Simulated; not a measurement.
# CH3BO: interaction energy of a dimer with the counterpoise correction

How strongly do two molecules of CH3BO bind, and how much of that is basis error? Aim: the interaction energy of a dimer with the counterpoise correction, for CH3BO, run from a script. SMILES: BC=O.

Program: an electronic-structure code, driven from Python. Level of theory: B3LYP+D3(BJ)/def2-SVPD. These are calculated values, not measurements.

**1. The structure**

Bond lengths: B1–C2 1.515 Å, C2–O3 1.211 Å, B1–H4 1.147 Å, B1–H5 1.241 Å, C2–H6 1.070 Å. Angles: B1–C2–O3 120.5°, B1–C2–H6 118.6°, O3–C2–H6 120.8°, C2–B1–H4 122.8°, C2–B1–H5 120.0°, H4–B1–H5 117.2°.

The script holds or builds the structure itself.

**2. The code**

The input, dimer_ch3bo.py:

```python
# -*- coding: utf-8 -*-
"""Binding of a CH3BO dimer at a trial geometry."""

import logging
import sys

import dft as az

logging.basicConfig(stream=sys.stdout, format="%(levelname)s %(message)s")
logger = logging.getLogger("ch3bo")
logger.setLevel(logging.INFO)

BASIS_SET = "def2-SVPD"
FUNCTIONAL = "b3lyp"
VDW = "d3bj"

FIRST = [
    ("B", (-0.4505, 0.0298, -0.5853)),
    ("C", (0.4801, -0.1047, 0.602)),
    ("O", (0.6283, 0.8156, 1.3746)),
    ("H", (-0.5942, -0.8036, -1.3599)),
    ("H", (-1.0735, 1.0875, -0.7683)),
    ("H", (1.0098, -1.0245, 0.7369)),
]
SECOND = [
    ("B", (-2.0437, -3.7467, -3.505)),
    ("C", (-2.5377, -2.7528, -2.4746)),
    ("O", (-2.226, -2.8677, -1.3103)),
    ("H", (-2.3419, -3.6951, -4.6112)),
    ("H", (-1.3077, -4.6843, -3.1593)),
    ("H", (-3.1746, -1.9551, -2.7954)),
]

def energy(atoms, ghosts=()):
    molecule = az.Crystal.molecule()
    for symbol, xyz in atoms:
        molecule = molecule.atom(symbol, xyz)
    calc = (
        molecule.calculation()
        .basis(gaussian=BASIS_SET)
        .functional(FUNCTIONAL, dispersion=VDW)
    )
    deck = calc.input()
    if ghosts:
        deck = deck.set(az.key.basis.gaussian.ghost_atoms, [{"symbol": s, "position_ang": list(xyz)} for s, xyz in ghosts])
    return az.Session.from_dict(deck).plan().execute().report["free_energy_ev"]


def main():
    # ghost atoms carry the functions of the partner
    both = energy(FIRST + SECOND)
    alone = energy(FIRST) + energy(SECOND)
    ghosted = energy(FIRST, SECOND) + energy(SECOND, FIRST)
    logger.info(f"dimer {both:.6f} eV")
    logger.info(f"interaction, uncorrected   {96.485332 * (both - alone):8.3f} kJ/mol")
    logger.info(f"interaction, counterpoise  {96.485332 * (both - ghosted):8.3f} kJ/mol")
    logger.info(f"basis-set superposition    {96.485332 * (alone - ghosted):8.3f} kJ/mol")


if __name__ == "__main__":
    main()
```

**3. The calls as engine input**

The engine receives this input (first run):

```yaml
crystal:
  periodic: [false, false, false]
  atoms:
    - { symbol: B, position_ang: [-0.4505, 0.0298, -0.5853] }
    - { symbol: C, position_ang: [0.4801, -0.1047, 0.602] }
    - { symbol: O, position_ang: [0.6283, 0.8156, 1.3746] }
    - { symbol: H, position_ang: [-0.5942, -0.8036, -1.3599] }
    - { symbol: H, position_ang: [-1.0735, 1.0875, -0.7683] }
    - { symbol: H, position_ang: [1.0098, -1.0245, 0.7369] }
    - { symbol: B, position_ang: [-2.0437, -3.7467, -3.505] }
    - { symbol: C, position_ang: [-2.5377, -2.7528, -2.4746] }
    - { symbol: O, position_ang: [-2.226, -2.8677, -1.3103] }
    - { symbol: H, position_ang: [-2.3419, -3.6951, -4.6112] }
    - { symbol: H, position_ang: [-1.3077, -4.6843, -3.1593] }
    - { symbol: H, position_ang: [-3.1746, -1.9551, -2.7954] }
basis:
  gaussian:
    orbitals: def2-SVPD
hamiltonian:
  xc: b3lyp
  dispersion: d3bj
```

**4. The run**

On the command line:

```bash
$ python dimer_ch3bo.py
```

The program printed:

```text
INFO dimer -7609.778452 eV
INFO interaction, uncorrected     -5.549 kJ/mol
INFO interaction, counterpoise    -4.208 kJ/mol
INFO basis-set superposition       1.340 kJ/mol
```

Wall time 19 s (1 thread of Arm Neoverse V2, shared host); peak memory 0.35 GiB.

**5. Inputs of later runs**

The engine's inputs for some of the other runs:

Run 2, against run 1:

```diff
@@ -10,6 +9,0 @@
-    - { symbol: B, position_ang: [-2.0437, -3.7467, -3.505] }
-    - { symbol: C, position_ang: [-2.5377, -2.7528, -2.4746] }
-    - { symbol: O, position_ang: [-2.226, -2.8677, -1.3103] }
-    - { symbol: H, position_ang: [-2.3419, -3.6951, -4.6112] }
-    - { symbol: H, position_ang: [-1.3077, -4.6843, -3.1593] }
-    - { symbol: H, position_ang: [-3.1746, -1.9551, -2.7954] }
```

Run 4, against run 1:

```diff
@@ -10,6 +9,0 @@
-    - { symbol: B, position_ang: [-2.0437, -3.7467, -3.505] }
-    - { symbol: C, position_ang: [-2.5377, -2.7528, -2.4746] }
-    - { symbol: O, position_ang: [-2.226, -2.8677, -1.3103] }
-    - { symbol: H, position_ang: [-2.3419, -3.6951, -4.6112] }
-    - { symbol: H, position_ang: [-1.3077, -4.6843, -3.1593] }
-    - { symbol: H, position_ang: [-3.1746, -1.9551, -2.7954] }
@@ -18,0 +13,7 @@
+    ghost_atoms:
+      - { symbol: B, position_ang: [-2.0437, -3.7467, -3.505] }
+      - { symbol: C, position_ang: [-2.5377, -2.7528, -2.4746] }
+      - { symbol: O, position_ang: [-2.226, -2.8677, -1.3103] }
+      - { symbol: H, position_ang: [-2.3419, -3.6951, -4.6112] }
+      - { symbol: H, position_ang: [-1.3077, -4.6843, -3.1593] }
+      - { symbol: H, position_ang: [-3.1746, -1.9551, -2.7954] }
```

Run 5, against run 1:

```diff
@@ -4,6 +3,0 @@
-    - { symbol: B, position_ang: [-0.4505, 0.0298, -0.5853] }
-    - { symbol: C, position_ang: [0.4801, -0.1047, 0.602] }
-    - { symbol: O, position_ang: [0.6283, 0.8156, 1.3746] }
-    - { symbol: H, position_ang: [-0.5942, -0.8036, -1.3599] }
-    - { symbol: H, position_ang: [-1.0735, 1.0875, -0.7683] }
-    - { symbol: H, position_ang: [1.0098, -1.0245, 0.7369] }
@@ -18,0 +13,7 @@
+    ghost_atoms:
+      - { symbol: B, position_ang: [-0.4505, 0.0298, -0.5853] }
+      - { symbol: C, position_ang: [0.4801, -0.1047, 0.602] }
+      - { symbol: O, position_ang: [0.6283, 0.8156, 1.3746] }
+      - { symbol: H, position_ang: [-0.5942, -0.8036, -1.3599] }
+      - { symbol: H, position_ang: [-1.0735, 1.0875, -0.7683] }
+      - { symbol: H, position_ang: [1.0098, -1.0245, 0.7369] }
```

**6. What each run gave**

The 5 runs, in the order started:

| run | system | ghost atoms | energy (eV) | SCF cycles | CPU time (s) |
| --- | --- | --- | --- | --- | --- |
| 1 | C2H6B2O2 | not set | -7609.7785 | 17 | 6.3 |
| 2 | CH3BO | not set | -3804.8604 | 16 | 1.5 |
| 3 | CH3BO | not set | -3804.8605 | 16 | 1.5 |
| 4 | CH3BO | a list of 6 | -3804.8681 | 16 | 4.5 |
| 5 | CH3BO | a list of 6 | -3804.8667 | 16 | 4.6 |

Totals carry meaning only in balanced differences at one level of theory.

**7. Summary of results**

```
                        quantity          value
 interaction energy, uncorrected  -5.549 kJ/mol
interaction energy, counterpoise  -4.208 kJ/mol
                   runs compared              5
```

In words: The counterpoise correction takes away 24 % of the apparent binding. Uncorrected it is -5.549 kJ/mol, with the counterpoise correction -4.208 kJ/mol; the difference, 1.34 kJ/mol, is the superposition error. Caveats:
- The dimer is a generated trial pose of unrelaxed monomers, not a minimum, so the figure is no binding energy, and the basis set is small.
- b3lyp holds the VWN-RPA fit, as in Gaussian; the form of ORCA and Turbomole is b3lyp5.
